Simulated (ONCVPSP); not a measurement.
**Te: generating and testing an ONCV potential**

Task: generate the file, and judge it by its errors in other configurations, its logarithmic derivatives, its ghosts and its cutoff.

The numbers are computed with ONCVPSP 4.0.1 (PBE, scalar-relativistic, spin-unpolarised reference atom).

## Step 1: Starting point

The settings as typed:

- element: tellurium (Te, Z = 52)
- type: optimised norm-conserving Vanderbilt (ONCV)
- frozen core: [Ar] 3d10
- valence charge: 24
- reference configuration: 4s2 4p6 4d10 5s2 5p3 (charge +1)
- partial waves: 4s+5s: rc 1.20 bohr, ncon 3, nbas 7, qcut 8 1/bohr, 2 projectors; 4p+5p: rc 1.60 bohr, ncon 5, nbas 9, qcut 7.6 1/bohr, 2 projectors; 4d: rc 1.00 bohr, ncon 4, nbas 7, qcut 8 1/bohr, 2 projectors, debl 3.8 Ha
- local potential: polynomial inside 0.80 bohr (lpopt 5, dvloc0 0 Ha)
- core correction: Teter function, fcfact 5.5, rcfact 1.05

An earlier all-electron run gives the scale for the radii.

All-electron outer shells of the reference configuration (PBE, scalar-relativistic, ld1.x):

| shell | level (eV) | outermost node (bohr) | outermost maximum (bohr) |
| --- | --- | --- | --- |
| 3p | -813.00 | 0.13 | 0.29 |
| 3d | -569.15 | – | 0.24 |
| 4s | -173.44 | 0.38 | 0.70 |
| 4p | -123.46 | 0.38 | 0.74 |
| 4d | -50.68 | 0.36 | 0.81 |
| 5s | -23.44 | 0.91 | 1.77 |
| 5p | -13.68 | 1.00 | 2.11 |

## Step 2: The generation run

Contents of Te.dat:

```
# ATOM AND REFERENCE CONFIGURATION
# atsym  z   nc   nv     iexc    psfile
  Te 52.00    6    5        4      upf
#
#   n    l    f
    1    0    2.00
    2    0    2.00
    2    1    6.00
    3    0    2.00
    3    1    6.00
    3    2   10.00
    4    0    2.00
    4    1    6.00
    4    2   10.00
    5    0    2.00
    5    1    3.00
#
# PSEUDOPOTENTIAL AND OPTIMIZATION
# lmax
    2
#
#   l,   rc,      ep,       ncon, nbas, qcut
    0    1.20    0.00    3    7    8.00
    1    1.60    0.00    5    9    7.60
    2    1.00    0.00    4    7    8.00
#
# LOCAL POTENTIAL
# lloc, lpopt,  rc(5),   dvloc0
    4    5    0.80    0.00
#
# VANDERBILT-KLEINMAN-BYLANDER PROJECTORs
# l, nproj, debl
    0    2    2.20
    1    2    1.40
    2    2    3.80
#
# MODEL CORE CHARGE
# icmod, fcfact, rcfact
    3    5.50    1.05
#
# LOG DERIVATIVE ANALYSIS
# epsh1, epsh2, depsh
   -8.00    5.00    0.04
#
# OUTPUT GRID
# rlmax, drl
    6.00    0.01
#
# TEST CONFIGURATIONS
# ncnf
    4
# nvcnf
#   n    l    f
    5
    4    0    2.00
    4    1    6.00
    4    2   10.00
    5    0    2.00
    5    1    4.00
#
    5
    4    0    2.00
    4    1    6.00
    4    2   10.00
    5    0    2.00
    5    1    2.00
#
    5
    4    0    2.00
    4    1    6.00
    4    2   10.00
    5    0    2.00
    5    1    1.00
#
    5
    4    0    2.00
    4    1    5.00
    4    2   10.00
    5    0    2.00
    5    1    4.00
#
```

Run with:

```console
$ oncvpsp.x < Te.dat > Te.out
```

What the program wrote to Te.out (without the consistency checks and plot data):

```text
ONCVPSP  (Optimized Norm-Conservinng Vanderbilt PSeudopotential)
scalar-relativistic version 4.0.1

#   n    l    f        energy (Ha)
    1    0    2.00    -1.1626919E+03
    2    0    2.00    -1.7858157E+02
    2    1    6.00    -1.6034125E+02
    3    0    2.00    -3.5805954E+01
    3    1    6.00    -2.9877343E+01
    3    2   10.00    -2.0915683E+01
    4    0    2.00    -6.3738603E+00
    4    1    6.00    -4.5370239E+00
    4    2   10.00    -1.8623316E+00
    5    0    2.00    -8.6152193E-01
    5    1    3.00    -5.0283714E-01

Reference configufation results
  iterations    26
  all-electron total energy (Ha)   -6.79412405D+03

Begin loop to  construct optimized pseudo wave functions
and semi-local pseudopoentials for all angular momenta

Calculating optimized projector #   1

 for l=   0

    Fraction of norm inside rc  0.942004
    Optimizing pswf for qcut=   8.01 a_B^-1,  ecut=  32.08 Ha
    Residual kinetic energy error=  2.54D-04 Ha

    Energy error per electron        Cutoff
         Ha          eV             Ha
         0.01000     0.27211       20.99
         0.00100     0.02721       27.93
         0.00010     0.00272       70.97

Calculating optimized projector #   2

 for l=   0

    Fraction of norm inside rc  0.081581
    Optimizing pswf for qcut=   8.01 a_B^-1,  ecut=  32.08 Ha
    Residual kinetic energy error=  3.83D-04 Ha

    Energy error per electron        Cutoff
         Ha          eV             Ha
         0.01000     0.27211       20.05
         0.00100     0.02721       29.12
         0.00010     0.00272       53.54
         0.00001     0.00027      127.27

Calculating optimized projector #   1

 for l=   1

    Fraction of norm inside rc  0.986248
    Optimizing pswf for qcut=   7.60 a_B^-1,  ecut=  28.91 Ha
    Residual kinetic energy error=  1.20D-04 Ha

    Energy error per electron        Cutoff
         Ha          eV             Ha
         0.01000     0.27211       20.95
         0.00100     0.02721       25.24
         0.00010     0.00272       30.49
         0.00001     0.00027       86.11

Calculating optimized projector #   2

 for l=   1

    Fraction of norm inside rc  0.132860
    Optimizing pswf for qcut=   7.60 a_B^-1,  ecut=  28.91 Ha
    Residual kinetic energy error=  3.48D-05 Ha

    Energy error per electron        Cutoff
         Ha          eV             Ha
         0.01000     0.27211       17.85
         0.00100     0.02721       23.01
         0.00010     0.00272       27.14
         0.00001     0.00027       36.48

   Wellstate for l =  2  n =  6
     eigenvalue =   1.9377
     asymptotic potential =   2.4377
     half-point radius =  2.9779

Calculating optimized projector #   1

 for l=   2

    Fraction of norm inside rc  0.592323
    Optimizing pswf for qcut=   8.00 a_B^-1,  ecut=  32.01 Ha
    Residual kinetic energy error=  4.75D-02 Ha

    Energy error per electron        Cutoff
         Ha          eV             Ha
         0.01000     0.27211       53.14
         0.00100     0.02721      147.58
         0.00010     0.00272      175.34
         0.00001     0.00027      231.63

Calculating optimized projector #   2

 for l=   2

    Fraction of norm inside rc  0.042162
    Optimizing pswf for qcut=   8.00 a_B^-1,  ecut=  32.01 Ha
    Residual kinetic energy error=  1.33D-02 Ha

    Energy error per electron        Cutoff
         Ha          eV             Ha
         0.01000     0.27211       33.32
         0.00100     0.02721       44.22
         0.00010     0.00272       89.67
         0.00001     0.00027      217.14

Construct Vanderbilt / Kleinmman-Bylander projectors

B matrix Hermiticity error, ll=   0
   1   2    1.3253E-03

  Orthonormal projector coefficients  2.4480E+01  4.0679E+00

B matrix Hermiticity error, ll=   1
   1   2    6.9218E-04

  Orthonormal projector coefficients  1.5889E+01  2.2437E+00

B matrix Hermiticity error, ll=   2
   1   2   -5.8912E-04

  Orthonormal projector coefficients  1.4086E+01  7.8837E+00

Model core correction analysis
  based on d2Exc/dn_idn_j

d2excae - all-electron derivatives

   -3.657712D-02   -3.356767D-02   -2.643479D-02   -3.185912D-03
   -1.999764D-03
   -3.356777D-02   -3.187493D-02   -2.643750D-02   -3.640418D-03
   -2.071735D-03
   -2.643496D-02   -2.643758D-02   -2.494351D-02   -6.745627D-03
   -3.609311D-03
   -3.185842D-03   -3.640267D-03   -6.745289D-03   -2.693732D-02
   -2.333111D-02
   -1.999762D-03   -2.071687D-03   -3.609107D-03   -2.333029D-02
   -2.508021D-02

d2excps - pseudofunction derivatives with no core correction

   -5.002950D-02   -3.704496D-02   -2.698946D-02   -5.434431D-03
   -2.622092D-03
   -3.704644D-02   -3.483179D-02   -2.855572D-02   -4.182046D-03
   -2.438709D-03
   -2.698968D-02   -2.855580D-02   -2.698527D-02   -6.745207D-03
   -3.772772D-03
   -5.435597D-03   -4.181916D-03   -6.744874D-03   -2.724841D-02
   -2.339969D-02
   -2.622300D-03   -2.438675D-03   -3.772571D-03   -2.339887D-02
   -2.511930D-02

rms 2nd derivative error    3.095607E-03

rmatch, rhocmatch    0.5052   54.3812

Teter function model core charge with specified parameters

d2excps - pseudofunction derivatives with core correction

   -3.665120D-02   -3.345904D-02   -2.624360D-02   -3.471857D-03
   -2.182073D-03
   -3.345908D-02   -3.314494D-02   -2.810631D-02   -3.678068D-03
   -2.236089D-03
   -2.624368D-02   -2.810637D-02   -2.688565D-02   -6.637234D-03
   -3.714268D-03
   -3.471794D-03   -3.677921D-03   -6.636899D-03   -2.696076D-02
   -2.333865D-02
   -2.182073D-03   -2.236045D-03   -3.714068D-03   -2.333784D-02
   -2.509573D-02

rms 2nd derivative error    6.749881E-04

Pseudoatom total energy -268.115376

Diagnostic tests using Vanderbilt-Kleinman-Bylander pseudopotentials
  1 or more projectors used as specified by nproj input data

   l    rcore       rmatch      e in        delta e   norm test  slope test

   0   1.2028316   1.2393522  -6.3738603   0.0000962   1.0003359   1.0003331
   0   1.2028316   1.2393522  -0.8615219   0.0000344   1.0001117   1.0000690

   1   1.6029055   1.6515731  -4.5370239   0.0000084   1.0002677   1.0002459
   1   1.6029055   1.6515731  -0.5028371   0.0000077   1.0000449   1.0000304

   2   1.0052299   1.0357509  -1.8623316   0.0000154   1.0002243   1.0002920
   2   1.0052299   1.0357509   1.9376684   0.0000963   1.0006056   1.0006056

 Testing for bound ghosts
   n   l    E NL Schr. Eq   E Basis Diag.   E Cutoff

   1   0       -6.373764       -6.373837    131.63
   2   0       -0.861488       -0.798681    131.63

   2   1       -4.537016       -4.537015    155.11
   3   1       -0.502829       -0.478999    155.11

   3   2       -1.862316       -1.858889    255.21

 Testing for highly-localized positive-energy ghosts
       l    <radius>/rc     E Basis Diag.   E Cutoff

       0        0.849711        4.429483    131.63  WARNING - GHOST(+)

Test configuration 0

   n   l     f        eae           eps        diff
   1   0  2.0000-1162.69189848
   2   0  2.0000 -178.58157394
   2   1  6.0000 -160.34125294
   3   0  2.0000  -35.80595409
   3   1  6.0000  -29.87734254
   3   2 10.0000  -20.91568308
   4   0  2.0000   -6.37386034   -6.37376418    9.62D-05
   4   1  6.0000   -4.53702394   -4.53701552    8.42D-06
   4   2 10.0000   -1.86233163   -1.86231625    1.54D-05
   5   0  2.0000   -0.86152193   -0.86148753    3.44D-05
   5   1  3.0000   -0.50283714   -0.50282940    7.74D-06

    Total energies and differences
      AE_ref= -6.79412405D+03  AE_tst= -6.79412405D+03  dif=  0.00D+00
      PS_ref= -2.68115376D+02  PS_tst= -2.68115376D+02  dif= -7.96D-13
      PSP excitation error=  7.96D-13

Test configuration 1

   n   l     f        eae           eps        diff
   1   0  2.0000-1162.35542702
   2   0  2.0000 -178.24669001
   2   1  6.0000 -160.00617970
   3   0  2.0000  -35.47180848
   3   1  6.0000  -29.54318162
   3   2 10.0000  -20.58152409
   4   0  2.0000   -6.04114043   -6.04089948    2.41D-04
   4   1  6.0000   -4.20445660   -4.20440221    5.44D-05
   4   2 10.0000   -1.53071796   -1.53071547    2.49D-06
   5   0  2.0000   -0.55523108   -0.55519430    3.68D-05
   5   1  4.0000   -0.21877984   -0.21877433    5.51D-06

    Total energies and differences
      AE_ref= -6.79412405D+03  AE_tst= -6.79448158D+03  dif= -3.58D-01
      PS_ref= -2.68115376D+02  PS_tst= -2.68472994D+02  dif= -3.58D-01
      PSP excitation error=  8.61D-05

Test configuration 2

   n   l     f        eae           eps        diff
   1   0  2.0000-1163.08063762
   2   0  2.0000 -178.96723614
   2   1  6.0000 -160.72726474
   3   0  2.0000  -36.19016583
   3   1  6.0000  -30.26158127
   3   2 10.0000  -21.29992836
   4   0  2.0000   -6.75512185   -6.75541509   -2.93D-04
   4   1  6.0000   -4.91791573   -4.91802926   -1.14D-04
   4   2 10.0000   -2.24124864   -2.24120293    4.57D-05
   5   0  2.0000   -1.20225398   -1.20224369    1.03D-05
   5   1  2.0000   -0.81967105   -0.81966626    4.79D-06

    Total energies and differences
      AE_ref= -6.79412405D+03  AE_tst= -6.79346532D+03  dif=  6.59D-01
      PS_ref= -2.68115376D+02  PS_tst= -2.67456479D+02  dif=  6.59D-01
      PSP excitation error= -1.65D-04

Test configuration 3

   n   l     f        eae           eps        diff
   1   0  2.0000-1163.51337061
   2   0  2.0000 -179.39520717
   2   1  6.0000 -161.15576470
   3   0  2.0000  -36.61586663
   3   1  6.0000  -30.68732196
   3   2 10.0000  -21.72568818
   4   0  2.0000   -7.17609758   -7.17708073   -9.83D-04
   4   1  6.0000   -5.33824560   -5.33857963   -3.34D-04
   4   2 10.0000   -2.65840698   -2.65831817    8.88D-05
   5   0  2.0000   -1.56894548   -1.56899811   -5.26D-05
   5   1  1.0000   -1.16154976   -1.16156204   -1.23D-05

    Total energies and differences
      AE_ref= -6.79412405D+03  AE_tst= -6.79247682D+03  dif=  1.65D+00
      PS_ref= -2.68115376D+02  PS_tst= -2.66467720D+02  dif=  1.65D+00
      PSP excitation error= -4.29D-04

Test configuration 4

   n   l     f        eae           eps        diff
   1   0  2.0000-1163.17486485
   2   0  2.0000 -179.01675722
   2   1  6.0000 -160.78133275
   3   0  2.0000  -36.21945206
   3   1  6.0000  -30.29123157
   3   2 10.0000  -21.32982348
   4   0  2.0000   -6.70055171   -6.70983682   -9.29D-03
   4   1  5.0000   -4.84774428   -4.85037100   -2.63D-03
   4   2 10.0000   -2.13457430   -2.13350284    1.07D-03
   5   0  2.0000   -0.94596520   -0.94637510   -4.10D-04
   5   1  4.0000   -0.55815001   -0.55821771   -6.77D-05

    Total energies and differences
      AE_ref= -6.79412405D+03  AE_tst= -6.78996470D+03  dif=  4.16D+00
      PS_ref= -2.68115376D+02  PS_tst= -2.63951931D+02  dif=  4.16D+00
      PSP excitation error= -4.10D-03
```

Wall time 5 s (1 thread of Intel Xeon Platinum 8375C at 2.90GHz, shared host).

Partial waves on a coarse radial grid (AE all-electron, PS pseudo):

```csv
r (bohr),4s AE,4s PS
0.080,0.5030,0.1989
0.160,-0.2626,0.3942
0.240,-0.7643,0.5821
0.320,-0.4700,0.7571
0.400,0.1501,0.9125
0.480,0.7281,1.0397
0.560,1.1195,1.1303
0.640,1.3110,1.1776
0.720,1.3459,1.1795
0.800,1.2769,1.1381
0.880,1.1505,1.0599
0.960,0.9999,0.9542
1.040,0.8467,0.8308
1.120,0.7030,0.7005
1.200,0.5750,0.5748
1.280,0.4649,0.4647
1.360,0.3723,0.3722
1.440,0.2959,0.2958
1.520,0.2337,0.2337
1.600,0.1838,0.1837
1.680,0.1438,0.1437
1.760,0.1122,0.1121
1.840,0.0872,0.0872
1.920,0.0676,0.0676
2.000,0.0523,0.0523
2.080,0.0404,0.0404
```

Densities times 4π (e/bohr³); a dash where the program caps the true core:

```
r (bohr)  pseudo valence  true core  model core
   0.080           15.75          –       278.3
   0.240            27.1          –       154.5
   0.400           44.54      223.1       44.12
   0.560           55.46      25.03       5.106
   0.720           46.67      2.403     0.08794
   0.880           28.64     0.2227    0.006298
   1.040           15.18    0.02085   7.921e-05
   1.200           7.692   0.002005   0.0002286
   1.360           4.129  0.0001987   8.886e-06
   1.520           2.467  2.021e-05   9.827e-06
   1.680           1.635  2.144e-06           0
   1.840           1.165      2e-07           0
   2.000          0.8631          0           0
```

## Step 3: Transferability, from the output's test configurations

Excitation and ionisation energies from 4s2 4p6 4d10 5s2 5p3, with the error of the potential.

```tsv
valence configuration	charge	ΔE all-electron (eV)	error AE − PS (meV)
4s2 4p6 4d10 5s2 5p4	0	-9.729	+2.3
4s2 4p6 4d10 5s2 5p2	+2	17.925	-4.5
4s2 4p6 4d10 5s2 5p1	+3	44.823	-12
4s2 4p5 4d10 5s2 5p4	+1	113.182	-112
```

## Step 4: Does it scatter like the atom?

Taken from the files of the generation run. The phase is arctan(r·R′/R) of the radial function R, unwrapped, with energies in Ha. A pole is an energy at which the radial function vanishes at the test radius. The pseudo phase is shifted by a multiple of π to meet the all-electron one at the reference energy. Levels narrower than the energy grid can be missing from the poles. The last column is the largest difference on the grid between −0.5 and +0.5 Ha.

| channel | radius (bohr) | reference (Ha) | poles AE | poles PS | window around the reference with phases within 0.05 rad (Ha) | largest difference near zero (rad) |
| --- | --- | --- | --- | --- | --- | --- |
| s | 1.22 | -0.86 | -5.42 | -5.42, 4.14 | below 2.0 | 0.002 |
| p | 1.62 | -0.50 | -4.37, 4.80 | -4.37, 4.75 | the whole range | 0.000 |
| d | 1.02 | -1.86 | 2.53 | 2.53 | the whole range | 0.000 |

Phases (rad) along the scan:

| E (Ha) | s AE | s PS | d AE | d PS |
| --- | --- | --- | --- | --- |
| -7.96 | 0.585 | 0.584 | 1.090 | 1.090 |
| -7.24 | -0.537 | -0.538 | 1.026 | 1.025 |
| -6.52 | -1.270 | -1.270 | 0.935 | 0.934 |
| -5.80 | -1.504 | -1.504 | 0.800 | 0.799 |
| -5.08 | -1.616 | -1.616 | 0.588 | 0.588 |
| -4.36 | -1.690 | -1.690 | 0.251 | 0.251 |
| -3.64 | -1.749 | -1.749 | -0.215 | -0.215 |
| -2.92 | -1.805 | -1.805 | -0.664 | -0.664 |
| -2.20 | -1.866 | -1.866 | -0.975 | -0.975 |
| -1.48 | -1.940 | -1.940 | -1.171 | -1.171 |
| -0.76 | -2.039 | -2.039 | -1.298 | -1.298 |
| -0.04 | -2.185 | -2.186 | -1.387 | -1.387 |
| 0.68 | -2.425 | -2.429 | -1.453 | -1.453 |
| 1.40 | -2.829 | -2.849 | -1.505 | -1.505 |
| 2.12 | -3.382 | -3.435 | -1.548 | -1.548 |
| 2.84 | -3.844 | -3.931 | -1.587 | -1.587 |
| 3.56 | -4.123 | -4.269 | -1.621 | -1.621 |
| 4.28 | -4.288 | -5.186 | -1.655 | -1.655 |
| 5.00 | -4.393 | -7.382 | -1.689 | -1.689 |

## Step 5: Convergence and ghost test

From the same output: the cutoffs (Ha) at which the residual kinetic energy of the hardest occupied pseudo-wave falls to 1 and 0.1 mHa per electron are 148 Ha and 175 Ha.

The program's own ghost test: no bound ghost flagged; GHOST(+) flagged for s at 120.5 eV.

Cutoff (Ha) at which the first wave of each channel reaches a given error (Ha per electron):

```csv
error,s,p,d
1.0e-02,21.0,21.0,53.1
3.2e-03,24.7,23.2,117.4
1.0e-03,27.9,25.2,147.6
3.2e-04,31.4,27.2,163.5
1.0e-04,71.0,30.5,175.3
3.2e-05,108.5,51.9,187.1
```

## Step 6: What came out

```
                                                quantity                               value
  cutoffs for 1 and 0.1 mHa per electron, occupied waves                   148 Ha and 175 Ha
                                            bound ghosts                          none found
                                          GHOST(+) flags                         s at 121 eV
                            largest test error (AE − PS)  -112 meV, for 4s2 4p5 4d10 5s2 5p4
largest phase difference near zero energy, channels read                           0.002 rad
 rms error of d²Exc/dn², without and with the model core                   3.10 and 0.67 mHa
```

In words: The worst unpolarised test, 4s2 4p5 4d10 5s2 5p4, is off by 112 meV on 113.2 eV; by total energies transferability rates as fair for so large an energy. That test lies far up in energy; among those under 40 eV, nearer to bonding, the largest error is 4.5 meV. The potential is very hard: the looser tolerance needs 148 Ha. At the looser tolerance the 4d wave is the slowest; 5s needs 29 Ha. It is free of bound ghosts as far as tested. Near zero energy the phases of the channels with partial waves agree within 0.002 rad. The program also flags highly localised states, GHOST(+) (s). All of this concerns the isolated atom, not yet a solid.
